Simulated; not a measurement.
**FeRe3: energy against volume**

The task, for FeRe3: follow the energy without spin against volume.

Program: an electronic-structure code. Level of theory: DFT PBE, scalar-relativistic, plane waves, PAW. These are calculated values, not measurements.

**1. The structure to begin with**

Symmetry: Pm-3m, No. 221, cubic system. The conventional cell has a = 3.826 Å, b = 3.826 Å, c = 3.826 Å, α = 90.00°, β = 90.00°, γ = 90.00°. Around Re (site symmetry 4/mmm) lie 8 Re at 2.71 Å and 4 Fe at 2.71 Å. Fe (site symmetry m-3m) is surrounded by 12 Re at 2.71 Å.

Structure file:

```cif
data_structure
_symmetry_space_group_name_H-M 'Pm-3m'
_symmetry_Int_Tables_number 221
_cell_length_a 3.8264
_cell_length_b 3.8264
_cell_length_c 3.8264
_cell_angle_alpha 90.000
_cell_angle_beta 90.000
_cell_angle_gamma 90.000
_cell_volume 56.03
loop_
_atom_site_label
_atom_site_type_symbol
_atom_site_symmetry_multiplicity
_atom_site_Wyckoff_symbol
_atom_site_fract_x
_atom_site_fract_y
_atom_site_fract_z
_atom_site_occupancy
Re1 Re 3 c 0.00000 0.50000 0.50000 1
Fe1 Fe 1 a 0.00000 0.00000 0.00000 1
```

This cell was relaxed beforehand with the same method: volume 14.01 Å³/atom, gap on the mesh none (metal), site moments up to 1.6 μB.

The structure is invented: a known structure type filled with these elements, not a reported compound.

**2. V/V0 = 0.8, start: no spin polarisation**

input.yaml

```yaml
crystal:
  lattice:
    - [3.5521582398, 0.0, 0.0]
    - [0.0, 3.5521582398, 0.0]
    - [0.0, 0.0, 3.5521582398]
  atoms:
    - { symbol: Re, position: [0.0, 0.5, 0.5] }
    - { symbol: Re, position: [0.5, 0.0, 0.5] }
    - { symbol: Re, position: [0.5, 0.5, 0.0] }
    - { symbol: Fe, position: [0.0, 0.0, 0.0] }
basis:
  ecutwfc: 420
kpoints:
  mp_grid: { grid: [12, 12, 12] }
hamiltonian:
  xc: pbe
scf:
  occupations: { method: gaussian, width: 0.1 }
  lower_state_search: "off"
output:
  forces: true
  stress: true
  eigenvalues: true
```

Launch:

```console
dft run input.yaml --threads 1 --pin off --max-ram 2560MiB --backend cpu --events-out ev --progress --plain --runs-dir out
```

What it wrote (excerpt; [...] marks lines left out):

```text
Warning: RAYON_NUM_THREADS=1 ignored (pool sized by the plan → 1); use --threads N
[...]
Pseudopotentials: kind: paw
Pseudopotential: Re, paw, valence charge 15, recommended cutoff 420 eV (normal), Re.paw
Pseudopotential: Fe, paw, valence charge 16, recommended cutoff 420 eV (normal), Fe.paw
Functional definition: PBE
[...]
Crystal: 4 atoms, lattice volume = 44.821 Å³
Basis set: ecut = 420 eV, 895 PW (Γ), exchange–correlation on 48×48×48 points (8 copies of the dense FFT grid, shifted against one another)
Bands: 37, of which v1, the nominal top of the filled ones, is band 31 counted from 1 (30 counted from 0)
Symmetry: 48 space group operations
Space group: Pm-3m (ITA 221), of the structure as read, at distance tolerance 3.6e-5 Å
k-points: 84 of 1728
[...]
SCF iter   1: F=—  HF=-37081.251537 eV  |F-HF|=—  |Δ(HF+E_count)|=         —  Δρ=9.65e-3  dr2=3.09e-2  ethr=1.77e-3  ⟨swp⟩=5.4  Hψ=11291  notcnv=0  defer=8
[...]
SCF iter   7: F=-37081.247523 eV  HF=-37081.247523 eV  |F-HF|=2.22e-9  |Δ(HF+E_count)|=   1.01e-8  Δρ=2.22e-6  dr2=2.13e-9  ethr=1.64e-10  ⟨swp⟩=7.2  Hψ=10493  notcnv=0
[...]
SCF converged after 7 iterations
Free energy (F): -37081.247523 eV
[...]
E sigma→0 (E₀):  -37081.241439 eV
Entropy (-TS):   -0.012168 eV (-3.042 meV/atom)
Fermi energy:    29.429396 eV
[...]
--- Forces (eV/Å), atoms counted from 1 ---
  atom   1  Re     0.00000000    -0.00000000     0.00000000
  atom   2  Re     0.00000000    -0.00000000     0.00000000
  atom   3  Re     0.00000000    -0.00000000    -0.00000000
  atom   4  Fe    -0.00000000     0.00000000     0.00000000
[...]
--- Stress (GPa, compression-positive) ---
      116.449557       0.000000      -0.000000
        0.000000     116.449557       0.000000
        0.000000       0.000000     116.449557
  P = ⅓ Tr σ = 116.4496 GPa (1164.496 kbar)
--- Band table (eV; the first three rows and the last of 84) ---
[...]
```

It took 6 s on 1 thread of Arm Neoverse V1, shared host; peak memory 0.38 GiB.

Result: -9270.3104 eV/atom at zero smearing, pressure 116.45 GPa and no gap on the mesh.

**3. V/V0 = 0.86, start: no spin polarisation**

Edit input.yaml of step 2 so:

```diff
@@ -2,5 +2,5 @@
   lattice:
-    - [3.5521582398, 0.0, 0.0]
-    - [0.0, 3.5521582398, 0.0]
-    - [0.0, 0.0, 3.5521582398]
+    - [3.6388302162, 0.0, 0.0]
+    - [0.0, 3.6388302162, 0.0]
+    - [0.0, 0.0, 3.6388302162]
   atoms:
```

Launch:

```console
dft run input.yaml --threads 1 --pin off --max-ram 2560MiB --backend cpu --events-out ev --progress --plain --runs-dir out
```

What it wrote (excerpt; [...] marks lines left out):

```text
[...]
SCF converged after 6 iterations
Free energy (F): -37083.130457 eV
[...]
E sigma→0 (E₀):  -37083.123657 eV
Entropy (-TS):   -0.013600 eV (-3.400 meV/atom)
Fermi energy:    27.131623 eV
[...]
--- Forces (eV/Å), atoms counted from 1 ---
  atom   1  Re     0.00000000     0.00000000     0.00000000
  atom   2  Re    -0.00000000    -0.00000000    -0.00000000
  atom   3  Re     0.00000000     0.00000000     0.00000000
  atom   4  Fe    -0.00000000     0.00000000     0.00000000
[...]
--- Stress (GPa, compression-positive) ---
       65.906592       0.000000      -0.000000
        0.000000      65.906592       0.000000
        0.000000       0.000000      65.906592
  P = ⅓ Tr σ = 65.9066 GPa (659.066 kbar)
--- Band table (eV; the first three rows and the last of 84) ---
[...]
```

It took 7.7 s on 1 thread of Arm Neoverse V1, shared host; peak memory 0.39 GiB.

Read-out: -9270.7809 eV/atom at zero smearing, pressure 65.91 GPa and no gap on the mesh.

**4. V/V0 = 0.92, start: no spin polarisation**

Edit input.yaml of step 3 so:

```diff
@@ -2,5 +2,5 @@
   lattice:
-    - [3.6388302162, 0.0, 0.0]
-    - [0.0, 3.6388302162, 0.0]
-    - [0.0, 0.0, 3.6388302162]
+    - [3.721559079, 0.0, 0.0]
+    - [0.0, 3.721559079, 0.0]
+    - [0.0, 0.0, 3.721559079]
   atoms:
```

Launch:

```console
dft run input.yaml --threads 1 --pin off --max-ram 2560MiB --backend cpu --events-out ev --progress --plain --runs-dir out
```

What it wrote (excerpt; [...] marks lines left out):

```text
Warning: RAYON_NUM_THREADS=1 ignored (pool sized by the plan → 1); use --threads N
[...]
[... 4 set-up lines as earlier in the session ...]
[...]
Crystal: 4 atoms, lattice volume = 51.544 Å³
Basis set: ecut = 420 eV, 1021 PW (Γ), exchange–correlation on 50×50×50 points (8 copies of the dense FFT grid, shifted against one another)
Bands: 37, of which v1, the nominal top of the filled ones, is band 31 counted from 1 (30 counted from 0)
[... 1 set-up line as earlier in the session ...]
Space group: Pm-3m (ITA 221), of the structure as read, at distance tolerance 3.7e-5 Å
k-points: 84 of 1728
[...]
SCF iter   1: F=—  HF=-37084.112508 eV  |F-HF|=—  |Δ(HF+E_count)|=         —  Δρ=1.06e-2  dr2=4.87e-2  ethr=1.77e-3  ⟨swp⟩=5.2  Hψ=10714  notcnv=0  defer=1
[...]
SCF iter   7: F=-37084.112917 eV  HF=-37084.112917 eV  |F-HF|=9.43e-9  |Δ(HF+E_count)|=   1.89e-8  Δρ=3.78e-6  dr2=9.20e-9  ethr=1.64e-10  ⟨swp⟩=6.1  Hψ=9608  notcnv=0
[...]
SCF converged after 7 iterations
Free energy (F): -37084.112917 eV
[...]
E sigma→0 (E₀):  -37084.105608 eV
Entropy (-TS):   -0.014619 eV (-3.655 meV/atom)
Fermi energy:    25.120161 eV
[...]
--- Forces (eV/Å), atoms counted from 1 ---
  atom   1  Re     0.00000000     0.00000000     0.00000000
  atom   2  Re     0.00000000    -0.00000000    -0.00000000
  atom   3  Re     0.00000000    -0.00000000    -0.00000000
  atom   4  Fe    -0.00000000     0.00000000     0.00000000
[...]
--- Stress (GPa, compression-positive) ---
       29.736877       0.000000       0.000000
       -0.000000      29.736877       0.000000
        0.000000       0.000000      29.736877
  P = ⅓ Tr σ = 29.7369 GPa (297.369 kbar)
--- Band table (eV; the first three rows and the last of 84) ---
[...]
```

Run time: 7.5 s. Hardware: 1 thread of Arm Neoverse V1, shared host; peak memory 0.39 GiB.

Result: -9271.0264 eV/atom at zero smearing, pressure 29.74 GPa and no gap on the mesh.

**5. V/V0 = 0.96, start: no spin polarisation**

Edit input.yaml of step 4 so:

```diff
@@ -2,5 +2,5 @@
   lattice:
-    - [3.721559079, 0.0, 0.0]
-    - [0.0, 3.721559079, 0.0]
-    - [0.0, 0.0, 3.721559079]
+    - [3.7747313926, 0.0, 0.0]
+    - [0.0, 3.7747313926, 0.0]
+    - [0.0, 0.0, 3.7747313926]
   atoms:
```

Launch:

```console
dft run input.yaml --threads 1 --pin off --max-ram 2560MiB --backend cpu --events-out ev --progress --plain --runs-dir out
```

What it wrote (excerpt; [...] marks lines left out):

```text
[...]
SCF converged after 7 iterations
Free energy (F): -37084.396516 eV
[...]
E sigma→0 (E₀):  -37084.388776 eV
Entropy (-TS):   -0.015482 eV (-3.870 meV/atom)
Fermi energy:    23.913057 eV
[...]
--- Forces (eV/Å), atoms counted from 1 ---
  atom   1  Re     0.00000000     0.00000000    -0.00000000
  atom   2  Re    -0.00000000    -0.00000000     0.00000000
  atom   3  Re     0.00000000     0.00000000     0.00000000
  atom   4  Fe    -0.00000000    -0.00000000     0.00000000
[...]
--- Stress (GPa, compression-positive) ---
       11.481867       0.000000       0.000000
        0.000000      11.481867       0.000000
       -0.000000       0.000000      11.481867
  P = ⅓ Tr σ = 11.4819 GPa (114.819 kbar)
--- Band table (eV; the first three rows and the last of 84) ---
[...]
```

Run time: 7.6 s. Hardware: 1 thread of Arm Neoverse V1, shared host; peak memory 0.4 GiB.

Read-out: -9271.0972 eV/atom at zero smearing, pressure 11.48 GPa and no gap on the mesh.

**6. V/V0 = 1, start: no spin polarisation**

Edit input.yaml of step 5 so:

```diff
@@ -2,5 +2,5 @@
   lattice:
-    - [3.7747313926, 0.0, 0.0]
-    - [0.0, 3.7747313926, 0.0]
-    - [0.0, 0.0, 3.7747313926]
+    - [3.8264464681, 0.0, 0.0]
+    - [0.0, 3.8264464681, 0.0]
+    - [0.0, 0.0, 3.8264464681]
   atoms:
```

Launch:

```console
dft run input.yaml --threads 1 --pin off --max-ram 2560MiB --backend cpu --events-out ev --progress --plain --runs-dir out
```

What it wrote (excerpt; [...] marks lines left out):

```text
Warning: RAYON_NUM_THREADS=1 ignored (pool sized by the plan → 1); use --threads N
[...]
[... 4 set-up lines as earlier in the session ...]
[...]
Crystal: 4 atoms, lattice volume = 56.026 Å³
Basis set: ecut = 420 eV, 1045 PW (Γ), exchange–correlation on 54×54×54 points (8 copies of the dense FFT grid, shifted against one another)
Bands: 37, of which v1, the nominal top of the filled ones, is band 31 counted from 1 (30 counted from 0)
[... 1 set-up line as earlier in the session ...]
Space group: Pm-3m (ITA 221), of the structure as read, at distance tolerance 3.8e-5 Å
k-points: 84 of 1728
[...]
SCF iter   1: F=—  HF=-37084.451496 eV  |F-HF|=—  |Δ(HF+E_count)|=         —  Δρ=1.37e-2  dr2=9.52e-2  ethr=1.77e-3  ⟨swp⟩=5.2  Hψ=10486  notcnv=0
[...]
SCF iter   7: F=-37084.450781 eV  HF=-37084.450781 eV  |F-HF|=9.24e-10  |Δ(HF+E_count)|=   1.07e-8  Δρ=1.96e-6  dr2=1.89e-9  ethr=1.64e-10  ⟨swp⟩=6.6  Hψ=10099  notcnv=0
[...]
SCF converged after 7 iterations
Free energy (F): -37084.450781 eV
[...]
E sigma→0 (E₀):  -37084.442587 eV
Entropy (-TS):   -0.016388 eV (-4.097 meV/atom)
Fermi energy:    22.799802 eV
[...]
--- Forces (eV/Å), atoms counted from 1 ---
  atom   1  Re     0.00000000    -0.00000000    -0.00000000
  atom   2  Re     0.00000000    -0.00000000    -0.00000000
  atom   3  Re     0.00000000    -0.00000000    -0.00000000
  atom   4  Fe     0.00000000     0.00000000     0.00000000
[...]
--- Stress (GPa, compression-positive) ---
       -3.188427      -0.000000       0.000000
        0.000000      -3.188427       0.000000
        0.000000       0.000000      -3.188427
  P = ⅓ Tr σ = -3.1884 GPa (-31.884 kbar)
--- Band table (eV; the first three rows and the last of 84) ---
[...]
```

It took 7.6 s on 1 thread of Arm Neoverse V1, shared host; peak memory 0.4 GiB.

This run gives -9271.1106 eV/atom at zero smearing, pressure -3.19 GPa and no gap on the mesh.

**7. V/V0 = 1.04, start: no spin polarisation**

Edit input.yaml of step 6 so:

```diff
@@ -2,5 +2,5 @@
   lattice:
-    - [3.8264464681, 0.0, 0.0]
-    - [0.0, 3.8264464681, 0.0]
-    - [0.0, 0.0, 3.8264464681]
+    - [3.8768002224, 0.0, 0.0]
+    - [0.0, 3.8768002224, 0.0]
+    - [0.0, 0.0, 3.8768002224]
   atoms:
```

Launch:

```console
dft run input.yaml --threads 1 --pin off --max-ram 2560MiB --backend cpu --events-out ev --progress --plain --runs-dir out
```

What it wrote (excerpt; [...] marks lines left out):

```text
Warning: RAYON_NUM_THREADS=1 ignored (pool sized by the plan → 1); use --threads N
[...]
[... 4 set-up lines as earlier in the session ...]
[...]
Crystal: 4 atoms, lattice volume = 58.267 Å³
Basis set: ecut = 420 eV, 1141 PW (Γ), exchange–correlation on 54×54×54 points (8 copies of the dense FFT grid, shifted against one another)
Bands: 37, of which v1, the nominal top of the filled ones, is band 31 counted from 1 (30 counted from 0)
[... 1 set-up line as earlier in the session ...]
Space group: Pm-3m (ITA 221), of the structure as read, at distance tolerance 3.9e-5 Å
k-points: 84 of 1728
[...]
SCF iter   1: F=—  HF=-37084.322307 eV  |F-HF|=—  |Δ(HF+E_count)|=         —  Δρ=1.50e-2  dr2=1.24e-1  ethr=1.77e-3  ⟨swp⟩=5.2  Hψ=10340  notcnv=0
[...]
SCF iter   7: F=-37084.320884 eV  HF=-37084.320884 eV  |F-HF|=2.83e-9  |Δ(HF+E_count)|=   1.22e-8  Δρ=2.66e-6  dr2=4.58e-9  ethr=1.64e-10  ⟨swp⟩=6.7  Hψ=10576  notcnv=0
[...]
SCF converged after 7 iterations
Free energy (F): -37084.320884 eV
[...]
E sigma→0 (E₀):  -37084.312031 eV
Entropy (-TS):   -0.017707 eV (-4.427 meV/atom)
Fermi energy:    21.768534 eV
[...]
--- Forces (eV/Å), atoms counted from 1 ---
  atom   1  Re     0.00000000    -0.00000000    -0.00000000
  atom   2  Re     0.00000000    -0.00000000     0.00000000
  atom   3  Re     0.00000000     0.00000000     0.00000000
  atom   4  Fe     0.00000000     0.00000000    -0.00000000
[...]
--- Stress (GPa, compression-positive) ---
      -14.944535      -0.000000       0.000000
       -0.000000     -14.944535       0.000000
        0.000000       0.000000     -14.944535
  P = ⅓ Tr σ = -14.9445 GPa (-149.445 kbar)
--- Band table (eV; the first three rows and the last of 84) ---
[...]
```

Run time: 7.8 s. Hardware: 1 thread of Arm Neoverse V1, shared host; peak memory 0.41 GiB.

Result: -9271.0780 eV/atom at zero smearing, pressure -14.94 GPa and no gap on the mesh.

**8. V/V0 = 1.1, start: no spin polarisation**

Edit input.yaml of step 7 so:

```diff
@@ -2,5 +2,5 @@
   lattice:
-    - [3.8768002224, 0.0, 0.0]
-    - [0.0, 3.8768002224, 0.0]
-    - [0.0, 0.0, 3.8768002224]
+    - [3.9499646019, 0.0, 0.0]
+    - [0.0, 3.9499646019, 0.0]
+    - [0.0, 0.0, 3.9499646019]
   atoms:
```

Launch:

```console
dft run input.yaml --threads 1 --pin off --max-ram 2560MiB --backend cpu --events-out ev --progress --plain --runs-dir out
```

What it wrote (excerpt; [...] marks lines left out):

```text
[...]
SCF converged after 7 iterations
Free energy (F): -37083.859429 eV
[...]
E sigma→0 (E₀):  -37083.849448 eV
Entropy (-TS):   -0.019962 eV (-4.990 meV/atom)
Fermi energy:    20.354925 eV
[...]
--- Forces (eV/Å), atoms counted from 1 ---
  atom   1  Re     0.00000000     0.00000000    -0.00000000
  atom   2  Re     0.00000000    -0.00000000    -0.00000000
  atom   3  Re     0.00000000    -0.00000000     0.00000000
  atom   4  Fe     0.00000000     0.00000000     0.00000000
[...]
--- Stress (GPa, compression-positive) ---
      -28.280881       0.000000       0.000000
        0.000000     -28.280881       0.000000
        0.000000       0.000000     -28.280881
  P = ⅓ Tr σ = -28.2809 GPa (-282.809 kbar)
--- Band table (eV; the first three rows and the last of 84) ---
[...]
```

Wall time 8.6 s (1 thread of Arm Neoverse V1, shared host); peak memory 0.41 GiB.

This run gives -9270.9624 eV/atom at zero smearing, pressure -28.28 GPa and no gap on the mesh.

**9. V/V0 = 1.18, start: no spin polarisation**

Edit input.yaml of step 8 so:

```diff
@@ -2,5 +2,5 @@
   lattice:
-    - [3.9499646019, 0.0, 0.0]
-    - [0.0, 3.9499646019, 0.0]
-    - [0.0, 0.0, 3.9499646019]
+    - [4.0434894195, 0.0, 0.0]
+    - [0.0, 4.0434894195, 0.0]
+    - [0.0, 0.0, 4.0434894195]
   atoms:
@@ -23 +23,5 @@
   eigenvalues: true
+  write_density: true
+  write_potential: true
+  elf: true
+  volumetric_format: npy
```

Launch:

```console
dft run input.yaml --threads 1 --pin off --max-ram 2560MiB --backend cpu --events-out ev --progress --plain --runs-dir out
```

What it wrote (excerpt; [...] marks lines left out):

```text
[...]
SCF converged after 7 iterations
Free energy (F): -37082.889022 eV
[...]
E sigma→0 (E₀):  -37082.877423 eV
Entropy (-TS):   -0.023197 eV (-5.799 meV/atom)
Fermi energy:    18.683913 eV
[...]
--- Forces (eV/Å), atoms counted from 1 ---
  atom   1  Re     0.00000000    -0.00000000    -0.00000000
  atom   2  Re     0.00000000    -0.00000000     0.00000000
  atom   3  Re     0.00000000    -0.00000000     0.00000000
  atom   4  Fe    -0.00000000     0.00000000     0.00000000
[...]
--- Stress (GPa, compression-positive) ---
      -40.151272       0.000000      -0.000000
        0.000000     -40.151272       0.000000
        0.000000       0.000000     -40.151272
  P = ⅓ Tr σ = -40.1513 GPa (-401.513 kbar)
--- Band table (eV; the first three rows and the last of 84) ---
[...]
```

It took 13 s on 1 thread of Arm Neoverse V1, shared host; peak memory 0.42 GiB.

Density in a lattice plane of the grid's cell (edges 4.04 and 4.04 Å, at 0.000 of the third edge), which holds Re and Fe.

Ten even steps from ' ' (0.15 e/Å³) to '@' (35.53 e/Å³):
```
##**--..                                  ..--**
--::..                                      ..::
..                                              
                                                
                                                
                                                
                        ..                      
                    ..........                  
                  ..............                
                  ..............                
                  ..............                
                    ..........                  
                        ..                      
                                                
                                                
                                                
..                                              
--::..                                      ..::
##**--..                                  ..--**
@@%%==::                                  ::==%%
```
Columns run along the first of these edges and rows up along the second, over one cell in 24 and 20 even steps from the bottom left corner. Atoms in the plane (fractional): Re at (0.50, 0.50), Fe at (0.00, 0.00).

ELF in the same plane.

Values, 12 rows by 12 columns:
```
0.73 0.57 0.27 0.16 0.28 0.29 0.28 0.29 0.28 0.16 0.27 0.57
0.36 0.27 0.18 0.27 0.33 0.26 0.23 0.26 0.33 0.27 0.18 0.27
0.14 0.16 0.27 0.35 0.25 0.23 0.24 0.23 0.25 0.35 0.27 0.16
0.23 0.28 0.33 0.25 0.28 0.54 0.64 0.54 0.28 0.25 0.33 0.28
0.27 0.29 0.26 0.23 0.54 0.71 0.63 0.71 0.54 0.23 0.26 0.29
0.26 0.28 0.23 0.24 0.64 0.63 0.34 0.63 0.64 0.24 0.23 0.28
0.27 0.29 0.26 0.23 0.54 0.71 0.63 0.71 0.54 0.23 0.26 0.29
0.23 0.28 0.33 0.25 0.28 0.54 0.64 0.54 0.28 0.25 0.33 0.28
0.14 0.16 0.27 0.35 0.25 0.23 0.24 0.23 0.25 0.35 0.27 0.16
0.36 0.27 0.18 0.27 0.33 0.26 0.23 0.26 0.33 0.27 0.18 0.27
0.73 0.57 0.27 0.16 0.28 0.29 0.28 0.29 0.28 0.16 0.27 0.57
0.89 0.73 0.36 0.14 0.23 0.27 0.26 0.27 0.23 0.14 0.36 0.73
```
Columns run along the first of these edges and rows up along the second, over one cell in 12 and 12 even steps from the bottom left corner. Atoms in the plane (fractional): Re at (0.50, 0.50), Fe at (0.00, 0.00).

Both are smooth fields of the valence electrons: close to the nuclei they are not physical.

Result: -9270.7194 eV/atom at zero smearing, pressure -40.15 GPa and no gap on the mesh.

**10. What the volume changes**

The cell is scaled evenly at fixed fractional positions; V0 is the volume of the base cell. Start: no spin polarisation.

```
V/V0  energy above the lowest (meV/atom)  pressure (GPa)
0.80                                 800           116.4
0.86                                 330            65.9
0.92                                84.2            29.7
0.96                                13.5            11.5
1.00                                0.00            -3.2
1.04                                32.6           -14.9
1.10                                 148           -28.3
1.18                                 391           -40.2
```

**11. Outcome**

| quantity | value |
| --- | --- |
| lowest point, start “no spin polarisation” | V/V0 = 1.00 |

In words: For the start “no spin polarisation” the lowest point lies at V/V0 = 1.00. The pressure passes through zero near V/V0 = 0.991, about 13.88 Å³/atom. The base cell is magnetic, so this curve without spin is not the ground state's. Spin-orbit coupling is left out for Re. Spin polarisation is off in the runs that give these values; a magnetic solution could lie lower.
